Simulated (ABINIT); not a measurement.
Crystal: ZrO.

```xyz
2
Lattice="1.8266 -2.9188 0.0000 1.8266 2.9188 0.0000 0.0000 0.0000 2.6199" Properties=species:S:1:pos:R:3 pbc="T T T"
Zr    0.0000    0.0000    0.0000
O     1.8266    0.0000    0.0000
```

The cell was built by a generator and needn't be a form met in nature.

* Program: ABINIT 10.8.3 (patched build)
* Task: single point
* Functional: PBE
* Potentials or basis: JTH PAW PBE v2.0
* Cutoff: 626 eV
* k mesh: 9 × 9 × 10
* Occupations: fermi-dirac, width 0.05 eV
* Spin: no spin polarisation

On this cell: pressure 61.3 GPa; largest force under 0.003 eV/Å; band gap on the k mesh none (metal or under the smearing width).

The same run follows on a disturbed copy (atoms moved at random, drawn with an rms of 0.05 Å):

```
Zr O
1.0
     1.82664   -2.91885    0.00000
     1.82664    2.91885    0.00000
     0.00000    0.00000    2.61994
Zr O
1 1
Direct
  0.99234 0.00362 0.98560
  0.51169 0.50081 0.00469
```

**Question.** What does the disturbed cell give?

**Answer.** The energy (extrapolated to zero smearing) moves by -15.4 meV/atom; pressure 60.5 GPa; largest force 1.915 eV/Å; band gap on the k mesh none (metal or under the smearing width).

Forces on the atoms (eV/Å):
```
Zr   1.406  1.196 -0.508
O   -1.406 -1.196  0.508
```

Stress tensor (GPa, compression positive):
```
139.76   0.55  -0.35
  0.55   0.24  -0.28
 -0.35  -0.28  41.51
```

The energy falls, though the first cell shows no forces: that form is unstable against this distortion, unless noise or another electronic state is at work.

Caveats: the atomic spheres overlap; the pressure on the cell as given is tens of GPa (some runs); the cell as given lies far from equilibrium (some runs).

Of two timed runs behind this (PBE single point; inputs of 2 atoms), the shorter took 48 s of wall time and the longer 2.1 min, on one thread of Arm Neoverse V2. Launch command: `abinit run.abi > log 2>&1`. The hosts were shared, so the times are rough.
